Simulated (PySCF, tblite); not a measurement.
# C₆H₁₀B₂: geometry, infrared bands and NMR shifts

What infrared bands and NMR shifts should C₆H₁₀B₂ (`BBC1=C(C2CC2)C1`) show?

The runs use tblite 0.8.0 and PySCF 2.14.0, with density-fitted response routines of our own; the level of theory stands in each step. All values are computed, except where a source is named. Atoms are numbered from 0 throughout.

### 1 Starting geometry

18 atoms, charge 0, multiplicity 1; geometry from: force field or distance geometry start.

Bonds of the start (Å): B0–B1 1.69, B1–C2 1.55, C2–C3 1.34, C3–C4 1.51, C4–C5 1.50, C5–C6 1.49, C3–C7 1.49, C7–C2 1.51, C6–C4 1.53, B0–H8 1.20, B0–H9 1.19, B1–H10 1.21, C4–H11 1.10, C5–H12 1.11, C5–H13 1.12, C6–H14 1.10, C6–H15 1.12, C7–H16 1.10, C7–H17 1.11.

### 2 Optimising the geometry with GFN2-xTB

What the job is given:

```
{"job": {"kind": "relax", "xc": "GFN2-xTB", "basis": "xTB"}, "charge": 0, "multiplicity": 1}
B      3.734600     0.060700     0.451400
B      2.114300    -0.287300     0.765200
C      0.990500     0.208500    -0.178600
C     -0.189500     0.109800    -0.810400
C     -1.464000    -0.635300    -1.112300
C     -2.369600    -1.073000    -0.003500
C     -2.677200     0.207200    -0.704100
C      0.586600     1.352500    -1.070200
H      3.981900     1.191300     0.139800
H      4.425100    -0.812700     0.030300
H      1.959100    -1.271600     1.445900
H     -1.538200    -1.066900    -2.125000
H     -3.040600    -1.951900    -0.119000
H     -1.867400    -1.071700     0.994600
H     -3.449600     0.273800    -1.490400
H     -2.472900     1.134600    -0.109100
H      0.119600     2.242900    -0.622000
H      1.148500     1.395400    -2.023800
```

Run with:

```sh
$ OMP_NUM_THREADS=1 python probes_run.py task.json out
```

One launch serves the whole session: the jobs run in the order shown.

The program printed:

```text
step      E/eV     max force
  0    -550.59245    1.829
  1    -550.84498    1.227
  2    -551.09385    1.063
  3    -551.17632    0.995
  4    -551.22266    0.602
  5    -551.25247    0.430
  6    -551.28284    0.295
  7    -551.29451    0.347
  8    -551.31295    0.284
  9    -551.32699    0.355
 10    -551.34265    0.325
 11    -551.35840    0.329
 12    -551.37486    0.286
 13    -551.38827    0.233
 14    -551.39979    0.303
 15    -551.41160    0.283
 16    -551.42308    0.335
 17    -551.43146    0.266
 18    -551.43695    0.184
 19    -551.44171    0.199
 20    -551.44668    0.193
 21    -551.45067    0.150
 22    -551.45298    0.102
 23    -551.45457    0.096
 24    -551.45631    0.120
 25    -551.45833    0.112
 26    -551.46031    0.111
 27    -551.46189    0.088
 28    -551.46341    0.122
 29    -551.46559    0.143
 30    -551.46904    0.139
 31    -551.47193    0.128
 32    -551.47395    0.093
 33    -551.47544    0.083
 34    -551.47685    0.106
 35    -551.47822    0.118
 36    -551.47949    0.121
 37    -551.48066    0.117
 38    -551.48199    0.107
 39    -551.48364    0.101
 40    -551.48541    0.089
 41    -551.48681    0.083
 42    -551.48788    0.086
 43    -551.48881    0.089
 44    -551.48987    0.089
 45    -551.49106    0.081
 46    -551.49207    0.068
 47    -551.49272    0.058
 48    -551.49349    0.065
 49    -551.49420    0.061
 50    -551.49486    0.057
 51    -551.49536    0.064
 52    -551.49580    0.060
 53    -551.49630    0.056
 54    -551.49689    0.051
 55    -551.49746    0.053
 56    -551.49787    0.046
 57    -551.49819    0.045
 58    -551.49851    0.046
 59    -551.49889    0.052
 60    -551.49936    0.065
 61    -551.49999    0.075
 62    -551.50094    0.105
 63    -551.50233    0.127
 64    -551.50423    0.128
 65    -551.50642    0.157
 66    -551.50905    0.158
 67    -551.51210    0.152
 68    -551.51689    0.150
 69    -551.51949    0.145
 70    -551.52090    0.111
 71    -551.52213    0.079
 72    -551.52310    0.068
 73    -551.52467    0.070
 74    -551.52559    0.092
 75    -551.52685    0.097
 76    -551.52814    0.080
 77    -551.52935    0.095
 78    -551.53016    0.107
 79    -551.53104    0.099
 80    -551.53213    0.086
 81    -551.53390    0.068
 82    -551.53562    0.097
 83    -551.53867    0.121
 84    -551.54147    0.112
 85    -551.54419    0.122
 86    -551.54517    0.167
 87    -551.54757    0.140
 88    -551.54955    0.101
 89    -551.55212    0.094
 90    -551.55465    0.112
 91    -551.55729    0.135
 92    -551.56145    0.143
 93    -551.56694    0.153
 94    -551.57130    0.206
 95    -551.57498    0.202
 96    -551.57873    0.182
 97    -551.58110    0.115
 98    -551.58305    0.079
 99    -551.58591    0.097
100    -551.58773    0.087
101    -551.58936    0.102
102    -551.59099    0.100
103    -551.59218    0.090
104    -551.59336    0.071
105    -551.59387    0.054
106    -551.59430    0.041
107    -551.59466    0.040
108    -551.59503    0.055
109    -551.59552    0.050
110    -551.59617    0.051
111    -551.59656    0.051
112    -551.59703    0.053
113    -551.59777    0.071
114    -551.59899    0.105
115    -551.60041    0.079
116    -551.60180    0.105
117    -551.60292    0.101
118    -551.60420    0.097
119    -551.60519    0.081
120    -551.60638    0.064
121    -551.60731    0.073
122    -551.60804    0.090
123    -551.60850    0.060
124    -551.60889    0.044
125    -551.60915    0.036
126    -551.60940    0.033
127    -551.60975    0.034
128    -551.61007    0.048
129    -551.61056    0.037
130    -551.61099    0.045
131    -551.61137    0.061
132    -551.61170    0.069
133    -551.61208    0.045
134    -551.61245    0.043
135    -551.61281    0.062
136    -551.61315    0.048
137    -551.61351    0.043
138    -551.61394    0.045
139    -551.61448    0.045
140    -551.61497    0.042
141    -551.61536    0.041
142    -551.61572    0.048
143    -551.61613    0.046
144    -551.61667    0.062
145    -551.61737    0.066
146    -551.61816    0.074
147    -551.61889    0.078
148    -551.61921    0.089
149    -551.61966    0.039
150    -551.61991    0.033
151    -551.62030    0.041
152    -551.62053    0.043
153    -551.62099    0.036
154    -551.62134    0.031
155    -551.62161    0.031
156    -551.62180    0.033
157    -551.62196    0.038
158    -551.62211    0.028
159    -551.62225    0.024
160    -551.62245    0.043
161    -551.62261    0.042
162    -551.62275    0.026
163    -551.62285    0.026
164    -551.62296    0.025
165    -551.62306    0.026
166    -551.62316    0.022
167    -551.62325    0.022
168    -551.62333    0.027
169    -551.62342    0.027
170    -551.62352    0.025
171    -551.62362    0.024
172    -551.62371    0.025
173    -551.62378    0.023
174    -551.62384    0.023
175    -551.62392    0.022
176    -551.62401    0.030
177    -551.62412    0.031
178    -551.62425    0.030
179    -551.62441    0.037
180    -551.62460    0.034
181    -551.62475    0.028
182    -551.62483    0.016
183    -551.62486    0.014
184    -551.62487    0.007
```

Along the way: (not every step is listed)

```
step  energy from step 0 (eV)  largest force (eV/Å)
   0                   0.0000                1.8290
   1                  -0.2525                1.2272
   2                  -0.5014                1.0632
   3                  -0.5839                0.9948
   4                  -0.6302                0.6019
   5                  -0.6600                0.4301
   6                  -0.6904                0.2949
   7                  -0.7021                0.3465
   8                  -0.7205                0.2838
  25                  -0.8659                0.1122
  42                  -0.8954                0.0857
  59                  -0.9064                0.0524
  76                  -0.9357                0.0804
  93                  -0.9745                0.1533
 110                  -1.0037                0.0512
 127                  -1.0173                0.0342
 144                  -1.0242                0.0620
 161                  -1.0302                0.0418
 178                  -1.0318                0.0301
 179                  -1.0320                0.0369
 180                  -1.0322                0.0340
 181                  -1.0323                0.0283
 182                  -1.0324                0.0160
 183                  -1.0324                0.0145
 184                  -1.0324                0.0073
```

Distances of close pairs at the start and the end, largest changes first:

```
  bond  before (Å)  after (Å)  change (Å)
 C3–C4       1.507      1.439      -0.068
 B0–B1       1.687      1.632      -0.054
 B1–C2       1.549      1.507      -0.042
C6–H15       1.121      1.079      -0.042
C5–H13       1.117      1.079      -0.038
C5–H12       1.112      1.080      -0.032
B1–H10       1.207      1.182      -0.025
C6–H14       1.104      1.079      -0.025
```

The next job starts from the end point, and lists it.

### 3 Harmonic vibrations with GFN2-xTB

What the job is given:

```
{"job": {"kind": "ir", "xc": "GFN2-xTB", "basis": "xTB"}, "charge": 0, "multiplicity": 1}
B      3.349194    -0.114434     0.695690
B      1.740065     0.125738     0.828911
C      0.854033     0.524901    -0.323023
C     -0.288533     0.489471    -0.990917
C     -1.613456    -0.041123    -1.171619
C     -1.956509    -1.370396    -0.533767
C     -2.532380    -0.120022     0.029645
C      0.800700     1.227148    -1.675593
H      4.125239     0.750556     0.867232
H      3.826675    -1.160960     0.457433
H      1.187211    -0.022434     1.862987
H     -2.071595     0.181966    -2.128802
H     -2.599356    -2.038291    -1.087043
H     -1.173038    -1.863550     0.021078
H     -3.579417     0.090162    -0.127663
H     -2.144336     0.239789     0.969886
H      0.792245     2.311552    -1.682057
H      1.274499     0.796244    -2.553554
```

The program printed:

```text
mode    cm-1     km/mol
  1      44.2      2.33
  2      53.3      0.00
  3      88.7      0.32
  4     141.5      0.47
  5     176.0      2.28
  6     217.3      0.30
  7     320.2      0.48
  8     336.5      1.41
  9     425.4      3.50
 10     436.3      6.51
 11     489.7     11.59
 12     651.8     28.29
 13     711.1      2.52
 14     763.9     54.78
 15     785.7     46.86
 16     811.6      6.17
 17     859.0     55.82
 18     861.2      1.67
 19     920.0      0.82
 20     959.1     14.83
 21     985.6     16.40
 22    1015.9      8.31
 23    1025.8     66.33
 24    1032.4     16.09
 25    1058.7     14.54
 26    1065.5      9.77
 27    1067.0      2.62
 28    1085.4      0.26
 29    1155.5      0.08
 30    1173.2     13.15
 31    1176.9     10.39
 32    1243.7      2.97
 33    1254.3      7.52
 34    1373.1      7.67
 35    1425.5      0.11
 36    1473.2      0.77
 37    1481.6      7.40
 38    1846.3    186.96
 39    2521.6    150.18
 40    2598.1    136.39
 41    2609.2    137.89
 42    2983.8     77.36
 43    3016.2     68.75
 44    3031.4     34.02
 45    3087.9     21.47
 46    3089.8     19.34
 47    3100.3      7.88
 48    3117.1     48.34
```

The strongest bands and the atoms that carry them (share of the mass-weighted mode):

```
cm⁻¹  km/mol                                  atoms
 859    55.8             H10 33 %, B0 24 %, B1 15 %
1026    66.3  H10 20 %, B1 15 %, H16 15 %, H17 11 %
1846   187.0                       C3 51 %, C2 41 %
2522   150.2                               H10 92 %
2598   136.4                       H8 54 %, H9 41 %
2609   137.9              H9 51 %, H8 38 %, B0 11 %
2984    77.4                     H17 80 %, H16 11 %
3016    68.8                     H16 82 %, H17 13 %
```

### 4 NMR shieldings: PBE0/pcSseg-1

Same as in step 3 but for these lines:

```diff
@@ -1,2 +1,2 @@
-{"job": {"kind": "ir", "xc": "GFN2-xTB", "basis": "xTB"}, "charge": 0, "multiplicity": 1}
+{"job": {"kind": "nmr", "xc": "PBE0", "basis": "pcSseg-1"}, "charge": 0, "multiplicity": 1}
 B      3.349194    -0.114434     0.695690
```

Method: GIAO PBE0/pcSseg-1 NMR shielding, non-relativistic, gas phase.

The program printed:

```text
coarse grid: 14888 points
cycle   1  E = -283.7110685695  dE =  1.136e+00  |g| = 3.592e-01  |ddm| = 3.842e+00
cycle   2  E = -283.6998099546  dE =  1.126e-02  |g| = 4.418e-01  |ddm| = 8.954e-01
cycle   3  E = -283.7482057176  dE = -4.840e-02  |g| = 1.279e-01  |ddm| = 6.124e-01
cycle   4  E = -283.7519985389  dE = -3.793e-03  |g| = 3.741e-02  |ddm| = 1.530e-01
cycle   5  E = -283.7523480951  dE = -3.496e-04  |g| = 8.160e-03  |ddm| = 4.716e-02
cycle   6  E = -283.7523694183  dE = -2.132e-05  |g| = 2.024e-03  |ddm| = 1.134e-02
cycle   7  E = -283.7523706115  dE = -1.193e-06  |g| = 4.174e-04  |ddm| = 2.702e-03
final grid: 143384 points
cycle   8  E = -283.7979081862  dE = -4.622e-05  |g| = 7.587e-03  |ddm| = 3.967e-02
cycle   9  E = -283.7979059400  dE =  2.246e-06  |g| = 8.355e-03  |ddm| = 1.653e-02
cycle  10  E = -283.7979241477  dE = -1.821e-05  |g| = 1.166e-03  |ddm| = 8.594e-03
cycle  11  E = -283.7979245030  dE = -3.552e-07  |g| = 4.665e-04  |ddm| = 1.745e-03
cycle  12  E = -283.7979245557  dE = -5.274e-08  |g| = 9.707e-05  |ddm| = 5.478e-04
cycle  13  E = -283.7979245581  dE = -2.427e-09  |g| = 1.859e-05  |ddm| = 1.057e-04
cycle  14  E = -283.7979245582  dE = -7.242e-11  |g| = 6.584e-06  |ddm| = 2.390e-05
converged SCF energy = -283.7979245582

GIAO shielding tensors (ppm)
atom      isotropic    diamagn.    paramagn.     s11        s22        s33       span
  0 B       -8.363     196.321    -204.684   -135.529    -25.933    136.371    271.900
  1 B       21.171     194.786    -173.616    -83.005     19.997    126.520    209.525
  2 C       73.336     253.372    -180.036    -54.718     87.329    187.397    242.116
  3 C       16.314     255.646    -239.332   -115.280     -3.083    167.305    282.585
  4 C      171.555     253.930     -82.374    137.235    160.953    216.478     79.243
  5 C      166.063     252.780     -86.717    130.023    171.922    196.245     66.221
  6 C      170.220     253.217     -82.996    141.728    173.367    195.566     53.838
  7 C      168.771     255.841     -87.070    135.236    142.853    228.224     92.987
  8 H       21.454      28.850      -7.396      9.156     25.428     29.778     20.622
  9 H       21.583      29.246      -7.664      8.760     26.196     29.792     21.031
 10 H       22.957      31.170      -8.212     13.520     26.243     29.110     15.590
 11 H       29.394      30.539      -1.145     22.342     27.184     38.655     16.313
 12 H       30.257      29.964       0.293     24.919     26.334     39.518     14.599
 13 H       30.862      32.365      -1.503     25.482     28.427     38.676     13.194
 14 H       30.429      30.012       0.418     25.076     26.266     39.945     14.869
 15 H       30.396      32.106      -1.710     24.707     27.964     38.516     13.809
 16 H       30.097      31.792      -1.695     25.138     27.110     38.043     12.905
 17 H       30.669      32.107      -1.439     25.383     27.790     38.834     13.451
```

Run time: 29 s. Hardware: 1 thread of Arm Neoverse V1, shared host; peak memory 0.83 GiB.

The references, computed at this level on geometries of the same kind, shield at (ppm): ¹H TMS 31.72, ¹³C TMS 186.9, ¹¹B BF3·OEt2 100.1. Their shielding less the atom's gives the shift. The references are single molecules in the gas phase. Atoms listed in one row are averaged.

```
   atoms                               environment  σ (ppm)  δ (ppm)  δ scaled to CDCl3
      C3           fully substituted alkene carbon     16.3    170.6              164.6
      C2           fully substituted alkene carbon     73.3    113.6              108.9
  C5, C6                three-membered-ring carbon    168.1     18.8               16.4
      C7                three-membered-ring carbon    168.8     18.2               15.8
      C4                three-membered-ring carbon    171.6     15.4               13.1
  H8, H9           hydrogen on a boron bonded to B    21.52    10.20                  –
     H10        hydrogen on a boron bonded to C, B    22.96     8.76                  –
     H11  hydrogen on a three-membered-ring carbon    29.39     2.32               2.30
H12, H14  hydrogen on a three-membered-ring carbon    30.34     1.37               1.40
H16, H17  hydrogen on a three-membered-ring carbon    30.38     1.33               1.36
H13, H15  hydrogen on a three-membered-ring carbon    30.63     1.09               1.13
      B0                    boron bonded to B, 2 H     -8.4    108.4                  –
      B1                   boron bonded to C, B, H     21.2     78.9                  –
```

The scaled column applies a straight-line fit of computed shieldings to shifts measured in CDCl3 (root-mean-square error 0.16 ppm for H, 1.9 ppm for C).

The run also stored atomic charges by several schemes (e):

```
 atoms  Mulliken    IAO  Hirshfeld  ESP fit
    B0     -0.05  -0.06       0.09     0.30
    B1      0.14  -0.04       0.07    -0.09
    C2     -0.32  -0.13      -0.09     0.08
    C3     -0.01   0.07       0.04     0.01
    C4     -0.27  -0.16      -0.03    -0.08
C5, C6     -0.16  -0.27      -0.07    -0.27
    C7     -0.15  -0.29      -0.10    -0.38
```

Mayer bond orders: B0–B1 1.06, B1–C2 1.12, C2–C3 1.52, C3–C4 1.12, C4–C5 0.91, C5–C6 0.99, C3–C7 0.97, C7–C2 0.91, C6–C4 0.91.

Ring of atoms C2, C3, C7: NICS(0) -26.5, NICS(1) -7.6, NICS(1)zz -15.5 ppm (means of both faces).

In rings of three or four atoms NICS is ruled by the nearby σ bonds, so it says little on aromaticity.

Ring of atoms C4, C5, C6: NICS(0) -43.1, NICS(1) -7.2, NICS(1)zz -22.4 ppm (means of both faces).

In rings of three or four atoms NICS is ruled by the nearby σ bonds, so it says little on aromaticity.

### 5 Summary of results

| quantity | value |
| --- | --- |
| strongest single infrared mode (GFN2-xTB) | 1846 cm⁻¹, 187 km/mol |
| zero-point energy (GFN2-xTB) | 87.4 kcal/mol |
| ¹³C shifts against TMS (PBE0/pcSseg-1, means over atoms taken as alike) | 170.6, 113.6, 18.8, 18.2, 15.4 ppm |
| ¹H shifts against TMS (PBE0/pcSseg-1, means over atoms taken as alike) | 10.20, 8.76, 2.32, 1.37, 1.33, 1.09 ppm |
| ¹¹B shifts against BF3·OEt2 (PBE0/pcSseg-1) | 108.4, 78.9 ppm |

**Reading.** Relaxing lowered the energy by 1.032 eV in 184 steps; the close pair that moved most is C3–C4, from 1.507 to 1.439 Å. All 48 modes are real, so the xTB geometry is a minimum. The strongest single mode, at 1846 cm⁻¹, moves mainly C3 and C2. GFN2-xTB is a fitted tight-binding method: band positions and strengths are rough. Its intensities can rank the bands wrongly.
